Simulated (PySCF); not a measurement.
# BFH4N2: core binding energies at several levels of theory

How much do the core binding energies of BFH4N2 (`NB(N)F`) depend on the level of theory, and what does each level cost?

The runs use PySCF 2.14.0, with density-fitted response routines of our own; the level of theory stands in each step. All values are computed, except where a source is named. Atoms are numbered from 0 throughout.

## Step 1: The molecule as given

8 atoms, charge 0, multiplicity 1; geometry from: GFN2-xTB. The atoms were then displaced at random by about 0.01 Å, so the start is not that level's minimum.

Bonds of the start (Å): N0–B1 1.43, B1–N2 1.41, B1–F3 1.36, N0–H4 0.99, N0–H5 0.97, N2–H6 1.00, N2–H7 0.98.

## Step 2: Relaxing the molecule at PBE0-D3(BJ)/def2-SVP

Job settings and geometry (Å):

```
{"job": {"xc": "PBE0", "basis": "def2-SVP", "d3": "d3bj", "grid": 1, "shake": 0.01, "kind": "geom"}, "charge": 0, "multiplicity": 1}
N      1.264300    -0.207090     0.063930
B     -0.011060     0.425480    -0.105460
N     -1.255600    -0.228510     0.020920
F      0.007640     1.746320    -0.412180
H      2.096520     0.324100    -0.058020
H      1.368980    -1.144060     0.282230
H     -1.326570    -1.198080     0.258810
H     -2.089080     0.262690    -0.102710
```

Started as:

```console
$ OMP_NUM_THREADS=1 python probes_run.py task.json out
```

The driver reads the jobs from task.json and runs them one after another.

Standard output:

```text
step   0  E = -236.32023976  max force = 0.040905
step   1  E = -236.32044373  max force = 0.014625
step   2  E = -236.32175167  max force = 0.009576
step   3  E = -236.32288624  max force = 0.003127
step   4  E = -236.32325081  max force = 0.002892
step   5  E = -236.32347216  max force = 0.001713
step   6  E = -236.32359208  max force = 0.001386
step   7  E = -236.32372424  max force = 0.000589
step   8  E = -236.32376571  max force = 0.000448
step   9  E = -236.32379754  max force = 0.000321
step  10  E = -236.32381429  max force = 0.000244
step  11  E = -236.32381639  max force = 0.000191
optimisation converged
```

It took 14 s on 1 thread of Arm Neoverse V2, shared host; peak memory 0.32 GiB.

The steps of the relaxation:

| step | energy from step 0 (eV) | largest force component (eV/Å) |
| --- | --- | --- |
| 0 | 0.0000 | 2.1034 |
| 1 | -0.0056 | 0.7520 |
| 2 | -0.0411 | 0.4924 |
| 3 | -0.0720 | 0.1608 |
| 4 | -0.0819 | 0.1487 |
| 5 | -0.0880 | 0.0881 |
| 6 | -0.0912 | 0.0713 |
| 7 | -0.0948 | 0.0303 |
| 8 | -0.0959 | 0.0230 |
| 9 | -0.0968 | 0.0165 |
| 10 | -0.0973 | 0.0125 |
| 11 | -0.0973 | 0.0098 |

Distances of close pairs at the start and the end, largest changes first:

| bond | before (Å) | after (Å) | change (Å) |
| --- | --- | --- | --- |
| N0–H5 | 0.968 | 1.008 | +0.040 |
| N2–H7 | 0.975 | 1.009 | +0.034 |
| N0–B1 | 1.434 | 1.412 | -0.021 |
| N0–H4 | 0.995 | 1.009 | +0.014 |
| N2–H6 | 1.001 | 1.008 | +0.007 |
| B1–F3 | 1.356 | 1.350 | -0.006 |
| B1–N2 | 1.412 | 1.412 | +0.001 |

The end geometry stands in the next job.

| at the end point | value |
| --- | --- |
| point group (found at 0.08 Å tolerance) | C2v |
| rotational constants (GHz, main isotopes) | 9.713, 8.929, 4.652 |
| dipole moment (D) | 2.42 |

## Step 3: Core holes by ΔSCF: SCAN, X2C

Job settings and geometry (Å):

```
{"job": {"kind": "xps"}, "charge": 0, "multiplicity": 1}
N      1.118785    -0.313563    -0.532171
B      0.017438     0.436154    -0.063927
N     -1.114847    -0.113961     0.575978
F      0.050809     1.774455    -0.240572
H      1.899256     0.136005    -0.987492
H      1.200753    -1.315424    -0.455892
H     -1.245790    -1.096709     0.758706
H     -1.873809     0.473057     0.889060
```

Level: delta-SCF UKS SCAN, pcX-2 on the ionised atom, pcseg-1 elsewhere, spin-free X2C.

Standard output:

```text
ground state, core basis on atom 0 (N), 107 functions
  cycle   1  E = -236.71248358  |g| = 6.88e-01
  cycle   2  E = -236.62021868  |g| = 9.90e-01
  cycle   3  E = -236.80363505  |g| = 6.29e-02
  cycle   4  E = -236.80414053  |g| = 3.27e-02
  cycle   5  E = -236.80433272  |g| = 8.27e-03
  cycle   6  E = -236.80434543  |g| = 2.47e-03
  cycle   7  E = -236.80434726  |g| = 6.64e-04
  cycle   8  E = -236.80434793  |g| = 3.38e-04
  E(ground) = -236.80532477 Eh
hole in N 1s of atom 0
  cycle   1  E = -221.23926249  |g| = 1.85e+00
  cycle   2  E = -220.83463414  |g| = 1.92e+00
  cycle   3  E = -221.87359813  |g| = 3.73e-01
  cycle   4  E = -221.89645005  |g| = 2.40e-01
  cycle   5  E = -221.91891385  |g| = 2.63e-02
  cycle   6  E = -221.91920491  |g| = 4.29e-03
  cycle   7  E = -221.91921520  |g| = 2.10e-03
  cycle   8  E = -221.91921680  |g| = 1.14e-03
  cycle   9  E = -221.91921663  |g| = 6.54e-04
  cycle  10  E = -221.91921727  |g| = 1.50e-04
  E(ion) = -221.91972119 Eh   <S^2> = 0.7632   hole on atom = 1.000   binding energy = 405.058 eV
ground state, core basis on atom 1 (B), 107 functions
  cycle   1  E = -236.79019174  |g| = 5.58e-02
  cycle   2  E = -236.79001816  |g| = 4.82e-02
  cycle   3  E = -236.79038771  |g| = 2.11e-02
  cycle   4  E = -236.79045876  |g| = 5.83e-03
  cycle   5  E = -236.79046294  |g| = 4.81e-04
  E(ground) = -236.79484547 Eh
hole in B 1s of atom 1
  cycle   1  E = -229.15276944  |g| = 1.17e+00
  cycle   2  E = -228.64069841  |g| = 1.49e+00
  cycle   3  E = -229.45735368  |g| = 4.08e-01
  cycle   4  E = -229.52153527  |g| = 1.48e-01
  cycle   5  E = -229.53021563  |g| = 2.89e-02
  cycle   6  E = -229.53043493  |g| = 1.94e-02
  cycle   7  E = -229.53056336  |g| = 1.08e-02
  cycle   8  E = -229.53062959  |g| = 2.51e-03
  cycle   9  E = -229.53064264  |g| = 1.49e-03
  cycle  10  E = -229.53064372  |g| = 1.74e-03
  cycle  11  E = -229.53064604  |g| = 1.73e-04
  E(ion) = -229.53744196 Eh   <S^2> = 0.7805   hole on atom = 1.000   binding energy = 197.484 eV
ground state, core basis on atom 3 (F), 107 functions
  cycle   1  E = -236.83481504  |g| = 1.22e-01
  cycle   2  E = -236.83429347  |g| = 7.87e-02
  cycle   3  E = -236.83456043  |g| = 6.42e-02
  cycle   4  E = -236.83508736  |g| = 3.58e-03
  cycle   5  E = -236.83509194  |g| = 4.48e-04
  E(ground) = -236.84071126 Eh
hole in F 1s of atom 3
  cycle   1  E = -210.51456935  |g| = 2.58e+00
  cycle   2  E = -210.54787533  |g| = 2.06e+00
  cycle   3  E = -211.35909394  |g| = 3.06e-01
  cycle   4  E = -211.36749739  |g| = 2.11e-01
  cycle   5  E = -211.38802714  |g| = 1.98e-02
  cycle   6  E = -211.38819288  |g| = 3.60e-03
  cycle   7  E = -211.38819645  |g| = 2.22e-03
  cycle   8  E = -211.38819809  |g| = 9.00e-04
  cycle   9  E = -211.38819887  |g| = 3.69e-04
  E(ion) = -211.40127702 Eh   <S^2> = 0.7562   hole on atom = 1.000   binding energy = 692.242 eV
```

Run time: 7.2 s. Hardware: 1 thread of Arm Neoverse V2, shared host; peak memory 0.35 GiB.

The holes in one table. −ε is the ground-state orbital energy:

| hole | stands for | environment | ΔSCF (eV) | −ε (eV) | ⟨S²⟩ |
| --- | --- | --- | --- | --- | --- |
| N1s on N0 | N0, N2 | nitrogen bonded to B, 2 H | 405.06 | 385.4 | 0.763 |
| B1s on B1 | B1 | boron bonded to F, 2 N | 197.48 | 180.9 | 0.780 |
| F1s on F3 | F3 | fluorine bonded to B | 692.24 | 665.8 | 0.756 |

Each hole run stands for the others of its class of like atoms.

## Step 4: Core-electron binding energies: B3LYP, X2C

Settings changed since step 3:

```diff
@@ -1,2 +1,2 @@
-{"job": {"kind": "xps"}, "charge": 0, "multiplicity": 1}
+{"job": {"kind": "xps", "xc": "B3LYP"}, "charge": 0, "multiplicity": 1}
 N      1.118785    -0.313563    -0.532171
```

Level: delta-SCF UKS B3LYP, pcX-2 on the ionised atom, pcseg-1 elsewhere, spin-free X2C.

Standard output:

```text
ground state, core basis on atom 0 (N), 107 functions
  cycle   1  E = -236.81911245  |g| = 6.39e-01
  cycle   2  E = -236.76149519  |g| = 8.66e-01
  cycle   3  E = -236.89843879  |g| = 3.91e-02
  cycle   4  E = -236.89863581  |g| = 2.34e-02
  cycle   5  E = -236.89873572  |g| = 6.26e-03
  cycle   6  E = -236.89874257  |g| = 1.03e-03
  cycle   7  E = -236.89874391  |g| = 9.19e-05
  E(ground) = -236.89868410 Eh
hole in N 1s of atom 0
  cycle   1  E = -221.34161090  |g| = 1.86e+00
  cycle   2  E = -221.01956810  |g| = 1.88e+00
  cycle   3  E = -221.98565818  |g| = 2.98e-01
  cycle   4  E = -222.00369772  |g| = 1.71e-01
  cycle   5  E = -222.01488132  |g| = 1.79e-02
  cycle   6  E = -222.01500379  |g| = 4.80e-03
  cycle   7  E = -222.01501109  |g| = 2.73e-03
  cycle   8  E = -222.01501405  |g| = 5.36e-04
  cycle   9  E = -222.01501451  |g| = 2.13e-04
  E(ion) = -222.01493737 Eh   <S^2> = 0.7577   hole on atom = 1.000   binding energy = 405.007 eV
ground state, core basis on atom 1 (B), 107 functions
  cycle   1  E = -236.88816266  |g| = 3.68e-02
  cycle   2  E = -236.88817850  |g| = 2.04e-02
  cycle   3  E = -236.88823316  |g| = 1.29e-02
  cycle   4  E = -236.88826045  |g| = 3.02e-03
  cycle   5  E = -236.88826238  |g| = 1.84e-04
  E(ground) = -236.88822242 Eh
hole in B 1s of atom 1
  cycle   1  E = -229.23659450  |g| = 1.18e+00
  cycle   2  E = -228.89783326  |g| = 1.35e+00
  cycle   3  E = -229.56255519  |g| = 3.65e-01
  cycle   4  E = -229.61092577  |g| = 1.32e-01
  cycle   5  E = -229.61765343  |g| = 1.94e-02
  cycle   6  E = -229.61776460  |g| = 1.22e-02
  cycle   7  E = -229.61781884  |g| = 1.78e-03
  cycle   8  E = -229.61782265  |g| = 5.68e-04
  cycle   9  E = -229.61782340  |g| = 1.37e-04
  E(ion) = -229.61777523 Eh   <S^2> = 0.7603   hole on atom = 1.000   binding energy = 197.839 eV
ground state, core basis on atom 3 (F), 107 functions
  cycle   1  E = -236.93691095  |g| = 8.36e-02
  cycle   2  E = -236.93682021  |g| = 4.14e-02
  cycle   3  E = -236.93689918  |g| = 3.54e-02
  cycle   4  E = -236.93707030  |g| = 3.91e-03
  cycle   5  E = -236.93707410  |g| = 1.77e-04
  E(ground) = -236.93689917 Eh
hole in F 1s of atom 3
  cycle   1  E = -210.62732431  |g| = 2.60e+00
  cycle   2  E = -210.72939677  |g| = 2.03e+00
  cycle   3  E = -211.48957659  |g| = 2.62e-01
  cycle   4  E = -211.49679241  |g| = 1.63e-01
  cycle   5  E = -211.50809117  |g| = 8.64e-03
  cycle   6  E = -211.50812026  |g| = 1.75e-03
  cycle   7  E = -211.50812160  |g| = 6.09e-04
  cycle   8  E = -211.50812169  |g| = 9.70e-05
  E(ion) = -211.50800692 Eh   <S^2> = 0.7542   hole on atom = 1.000   binding energy = 691.955 eV
```

Wall time 6.7 s (1 thread of Arm Neoverse V2, shared host); peak memory 0.41 GiB.

Binding energies by hole, beside the orbital energy of the ground state; the difference holds orbital relaxation and, for a density functional, its self-interaction error:

| hole | stands for | environment | ΔSCF (eV) | −ε (eV) | ⟨S²⟩ |
| --- | --- | --- | --- | --- | --- |
| N1s on N0 | N0, N2 | nitrogen bonded to B, 2 H | 405.01 | 389.2 | 0.758 |
| B1s on B1 | B1 | boron bonded to F, 2 N | 197.84 | 184.5 | 0.760 |
| F1s on F3 | F3 | fluorine bonded to B | 691.96 | 671.2 | 0.754 |

Each hole run stands for the others of its class of like atoms.

## Step 5: X-ray photoelectron lines: PBE0, X2C

Settings changed since step 4:

```diff
@@ -1,2 +1,2 @@
-{"job": {"kind": "xps", "xc": "B3LYP"}, "charge": 0, "multiplicity": 1}
+{"job": {"kind": "xps", "xc": "PBE0"}, "charge": 0, "multiplicity": 1}
 N      1.118785    -0.313563    -0.532171
```

With the program's defaults for keys left out, this is: delta-SCF UKS PBE0, pcX-2 on the ionised atom, pcseg-1 elsewhere, spin-free X2C.

Standard output:

```text
ground state, core basis on atom 0 (N), 107 functions
  cycle   1  E = -236.56632453  |g| = 5.69e-01
  cycle   2  E = -236.54121202  |g| = 7.04e-01
  cycle   3  E = -236.63020812  |g| = 3.76e-02
  cycle   4  E = -236.63039286  |g| = 2.16e-02
  cycle   5  E = -236.63047764  |g| = 5.42e-03
  cycle   6  E = -236.63048249  |g| = 9.63e-04
  cycle   7  E = -236.63048255  |g| = 1.05e-04
  E(ground) = -236.63044316 Eh
hole in N 1s of atom 0
  cycle   1  E = -221.08976224  |g| = 1.86e+00
  cycle   2  E = -220.88652983  |g| = 1.76e+00
  cycle   3  E = -221.73981164  |g| = 2.74e-01
  cycle   4  E = -221.75691192  |g| = 1.43e-01
  cycle   5  E = -221.76464423  |g| = 1.51e-02
  cycle   6  E = -221.76473568  |g| = 2.68e-03
  cycle   7  E = -221.76473958  |g| = 2.09e-03
  cycle   8  E = -221.76474063  |g| = 6.99e-04
  cycle   9  E = -221.76474106  |g| = 2.06e-04
  E(ion) = -221.76468559 Eh   <S^2> = 0.7594   hole on atom = 1.000   binding energy = 404.518 eV
ground state, core basis on atom 1 (B), 107 functions
  cycle   1  E = -236.61952679  |g| = 4.78e-02
  cycle   2  E = -236.61955426  |g| = 1.75e-02
  cycle   3  E = -236.61958286  |g| = 1.36e-02
  cycle   4  E = -236.61961562  |g| = 2.36e-03
  cycle   5  E = -236.61961673  |g| = 2.38e-04
  E(ground) = -236.61957643 Eh
hole in B 1s of atom 1
  cycle   1  E = -228.99554553  |g| = 1.18e+00
  cycle   2  E = -228.75458268  |g| = 1.25e+00
  cycle   3  E = -229.32642598  |g| = 3.44e-01
  cycle   4  E = -229.37059519  |g| = 1.11e-01
  cycle   5  E = -229.37534256  |g| = 1.47e-02
  cycle   6  E = -229.37542915  |g| = 7.69e-03
  cycle   7  E = -229.37545211  |g| = 2.10e-03
  cycle   8  E = -229.37545824  |g| = 7.35e-04
  cycle   9  E = -229.37545935  |g| = 1.49e-04
  E(ion) = -229.37540841 Eh   <S^2> = 0.7660   hole on atom = 1.000   binding energy = 197.124 eV
ground state, core basis on atom 3 (F), 107 functions
  cycle   1  E = -236.66917983  |g| = 1.10e-01
  cycle   2  E = -236.66912349  |g| = 3.62e-02
  cycle   3  E = -236.66910282  |g| = 3.89e-02
  cycle   4  E = -236.66931689  |g| = 2.77e-03
  cycle   5  E = -236.66931814  |g| = 1.42e-04
  E(ground) = -236.66922169 Eh
hole in F 1s of atom 3
  cycle   1  E = -210.37864420  |g| = 2.59e+00
  cycle   2  E = -210.56592648  |g| = 1.93e+00
  cycle   3  E = -211.24812474  |g| = 2.35e-01
  cycle   4  E = -211.25527490  |g| = 1.34e-01
  cycle   5  E = -211.26283489  |g| = 7.56e-03
  cycle   6  E = -211.26285718  |g| = 1.72e-03
  cycle   7  E = -211.26285865  |g| = 6.01e-04
  cycle   8  E = -211.26285874  |g| = 9.57e-05
  E(ion) = -211.26280532 Eh   <S^2> = 0.7548   hole on atom = 1.000   binding energy = 691.344 eV
```

Wall time 6.5 s (1 thread of Arm Neoverse V2, shared host); peak memory 0.41 GiB.

Binding energies by hole, beside the orbital energy of the ground state; the difference holds orbital relaxation and, for a density functional, its self-interaction error:

| hole | stands for | environment | ΔSCF (eV) | −ε (eV) | ⟨S²⟩ |
| --- | --- | --- | --- | --- | --- |
| N1s on N0 | N0, N2 | nitrogen bonded to B, 2 H | 404.52 | 391.0 | 0.759 |
| B1s on B1 | B1 | boron bonded to F, 2 N | 197.12 | 185.4 | 0.766 |
| F1s on F3 | F3 | fluorine bonded to B | 691.34 | 673.6 | 0.755 |

Each hole run stands for the others of its class of like atoms.

## Step 6: Core holes by ΔSCF: PBE, X2C

Settings changed since step 5:

```diff
@@ -1,2 +1,2 @@
-{"job": {"kind": "xps", "xc": "PBE0"}, "charge": 0, "multiplicity": 1}
+{"job": {"kind": "xps", "xc": "PBE"}, "charge": 0, "multiplicity": 1}
 N      1.118785    -0.313563    -0.532171
```

With the program's defaults for keys left out, this is: delta-SCF UKS PBE, pcX-2 on the ionised atom, pcseg-1 elsewhere, spin-free X2C.

Standard output:

```text
ground state, core basis on atom 0 (N), 107 functions
  cycle   1  E = -236.52317312  |g| = 6.88e-01
  cycle   2  E = -236.36429683  |g| = 1.14e+00
  cycle   3  E = -236.61841906  |g| = 5.58e-02
  cycle   4  E = -236.61893445  |g| = 3.00e-02
  cycle   5  E = -236.61910111  |g| = 1.16e-02
  cycle   6  E = -236.61913141  |g| = 1.42e-03
  cycle   7  E = -236.61913171  |g| = 1.96e-04
  E(ground) = -236.61908193 Eh
hole in N 1s of atom 0
  cycle   1  E = -221.09085387  |g| = 1.88e+00
  cycle   2  E = -220.39309690  |g| = 2.16e+00
  cycle   3  E = -221.69807601  |g| = 4.35e-01
  cycle   4  E = -221.71759680  |g| = 3.45e-01
  cycle   5  E = -221.76643433  |g| = 4.27e-02
  cycle   6  E = -221.76687921  |g| = 3.17e-02
  cycle   7  E = -221.76724336  |g| = 3.22e-03
  cycle   8  E = -221.76724705  |g| = 7.70e-04
  cycle   9  E = -221.76724714  |g| = 1.98e-04
  E(ion) = -221.76717597 Eh   <S^2> = 0.7576   hole on atom = 1.000   binding energy = 404.141 eV
ground state, core basis on atom 1 (B), 107 functions
  cycle   1  E = -236.60801789  |g| = 5.86e-02
  cycle   2  E = -236.60797872  |g| = 2.56e-02
  cycle   3  E = -236.60798662  |g| = 2.66e-02
  cycle   4  E = -236.60811054  |g| = 5.93e-03
  cycle   5  E = -236.60811732  |g| = 4.85e-04
  E(ground) = -236.60806786 Eh
hole in B 1s of atom 1
  cycle   1  E = -229.00049928  |g| = 1.19e+00
  cycle   2  E = -228.27076075  |g| = 1.67e+00
  cycle   3  E = -229.29633344  |g| = 4.58e-01
  cycle   4  E = -229.37030007  |g| = 2.04e-01
  cycle   5  E = -229.38631273  |g| = 5.38e-02
  cycle   6  E = -229.38699277  |g| = 3.22e-02
  cycle   7  E = -229.38739770  |g| = 2.46e-03
  cycle   8  E = -229.38740073  |g| = 4.65e-04
  E(ion) = -229.38733539 Eh   <S^2> = 0.7639   hole on atom = 1.000   binding energy = 196.486 eV
ground state, core basis on atom 3 (F), 107 functions
  cycle   1  E = -236.65689319  |g| = 1.39e-01
  cycle   2  E = -236.65650338  |g| = 6.23e-02
  cycle   3  E = -236.65614767  |g| = 8.02e-02
  cycle   4  E = -236.65711978  |g| = 8.01e-03
  cycle   5  E = -236.65713421  |g| = 2.91e-04
  E(ground) = -236.65698626 Eh
hole in F 1s of atom 3
  cycle   1  E = -210.37324495  |g| = 2.61e+00
  cycle   2  E = -210.20593153  |g| = 2.30e+00
  cycle   3  E = -211.20841142  |g| = 3.99e-01
  cycle   4  E = -211.20895285  |g| = 3.45e-01
  cycle   5  E = -211.26184973  |g| = 1.83e-02
  cycle   6  E = -211.26197675  |g| = 2.61e-03
  cycle   7  E = -211.26197876  |g| = 1.23e-03
  cycle   8  E = -211.26197929  |g| = 5.73e-04
  cycle   9  E = -211.26197895  |g| = 1.49e-04
  E(ion) = -211.26189378 Eh   <S^2> = 0.7538   hole on atom = 1.000   binding energy = 691.036 eV
```

Wall time 4.3 s (1 thread of Arm Neoverse V2, shared host); peak memory 0.41 GiB.

The holes in one table. −ε is the ground-state orbital energy:

| hole | stands for | environment | ΔSCF (eV) | −ε (eV) | ⟨S²⟩ |
| --- | --- | --- | --- | --- | --- |
| N1s on N0 | N0, N2 | nitrogen bonded to B, 2 H | 404.14 | 380.1 | 0.758 |
| B1s on B1 | B1 | boron bonded to F, 2 N | 196.49 | 177.6 | 0.764 |
| F1s on F3 | F3 | fluorine bonded to B | 691.04 | 659.6 | 0.754 |

Each hole run stands for the others of its class of like atoms.

## Step 7: X-ray photoelectron lines: HF, X2C

Settings changed since step 6:

```diff
@@ -1,2 +1,2 @@
-{"job": {"kind": "xps", "xc": "PBE"}, "charge": 0, "multiplicity": 1}
+{"job": {"kind": "xps", "xc": "HF"}, "charge": 0, "multiplicity": 1}
 N      1.118785    -0.313563    -0.532171
```

Method: delta-SCF UKS HF, pcX-2 on the ionised atom, pcseg-1 elsewhere, spin-free X2C.

Standard output:

```text
ground state, core basis on atom 0 (N), 107 functions
  cycle   1  E = -235.57249975  |g| = 4.76e-01
  cycle   2  E = -235.61954272  |g| = 2.21e-01
  cycle   3  E = -235.62755516  |g| = 5.40e-02
  cycle   4  E = -235.62827650  |g| = 8.03e-03
  cycle   5  E = -235.62829673  |g| = 3.03e-03
  cycle   6  E = -235.62829888  |g| = 5.45e-04
  cycle   7  E = -235.62829903  |g| = 1.27e-04
  E(ground) = -235.62829903 Eh
hole in N 1s of atom 0
  cycle   1  E = -220.08086732  |g| = 1.84e+00
  cycle   2  E = -220.52066421  |g| = 9.47e-01
  cycle   3  E = -220.74892226  |g| = 1.00e-01
  cycle   4  E = -220.75227708  |g| = 2.40e-02
  cycle   5  E = -220.75267548  |g| = 1.42e-02
  cycle   6  E = -220.75292163  |g| = 5.43e-03
  cycle   7  E = -220.75296756  |g| = 1.68e-03
  cycle   8  E = -220.75297109  |g| = 7.41e-04
  cycle   9  E = -220.75297158  |g| = 1.91e-04
  E(ion) = -220.75297158 Eh   <S^2> = 0.7729   hole on atom = 1.000   binding energy = 404.778 eV
ground state, core basis on atom 1 (B), 107 functions
  cycle   1  E = -235.61766389  |g| = 3.26e-02
  cycle   2  E = -235.61783324  |g| = 7.15e-03
  cycle   3  E = -235.61784253  |g| = 3.09e-03
  cycle   4  E = -235.61784443  |g| = 4.82e-04
  E(ground) = -235.61784443 Eh
hole in B 1s of atom 1
  cycle   1  E = -227.97497733  |g| = 1.16e+00
  cycle   2  E = -228.24852334  |g| = 4.78e-01
  cycle   3  E = -228.33031559  |g| = 1.31e-01
  cycle   4  E = -228.33670131  |g| = 2.76e-02
  cycle   5  E = -228.33716218  |g| = 1.22e-02
  cycle   6  E = -228.33741673  |g| = 7.39e-03
  cycle   7  E = -228.33755217  |g| = 4.42e-03
  cycle   8  E = -228.33761001  |g| = 2.12e-03
  cycle   9  E = -228.33762893  |g| = 8.73e-04
  cycle  10  E = -228.33763193  |g| = 2.98e-04
  E(ion) = -228.33763193 Eh   <S^2> = 0.7799   hole on atom = 1.000   binding energy = 198.105 eV
ground state, core basis on atom 3 (F), 107 functions
  cycle   1  E = -235.67079835  |g| = 3.70e-02
  cycle   2  E = -235.67087175  |g| = 6.15e-03
  cycle   3  E = -235.67087653  |g| = 3.17e-03
  cycle   4  E = -235.67087789  |g| = 4.07e-04
  E(ground) = -235.67087789 Eh
hole in F 1s of atom 3
  cycle   1  E = -209.38492002  |g| = 2.56e+00
  cycle   2  E = -210.05207074  |g| = 1.13e+00
  cycle   3  E = -210.25470991  |g| = 7.88e-02
  cycle   4  E = -210.25614902  |g| = 1.82e-02
  cycle   5  E = -210.25631372  |g| = 8.97e-03
  cycle   6  E = -210.25636359  |g| = 2.58e-03
  cycle   7  E = -210.25636794  |g| = 4.95e-04
  E(ion) = -210.25636794 Eh   <S^2> = 0.7602   hole on atom = 1.000   binding energy = 691.564 eV
```

It took 3.1 s on 1 thread of Arm Neoverse V2, shared host; peak memory 0.41 GiB.

Binding energies by hole, beside the orbital energy of the ground state; the difference holds orbital relaxation and, for a density functional, its self-interaction error:

| hole | stands for | environment | ΔSCF (eV) | −ε (eV) | ⟨S²⟩ |
| --- | --- | --- | --- | --- | --- |
| N1s on N0 | N0, N2 | nitrogen bonded to B, 2 H | 404.78 | 423.1 | 0.773 |
| B1s on B1 | B1 | boron bonded to F, 2 N | 198.10 | 208.0 | 0.780 |
| F1s on F3 | F3 | fluorine bonded to B | 691.56 | 715.3 | 0.760 |

Each hole run stands for the others of its class of like atoms.

[end of part 1 of 2]
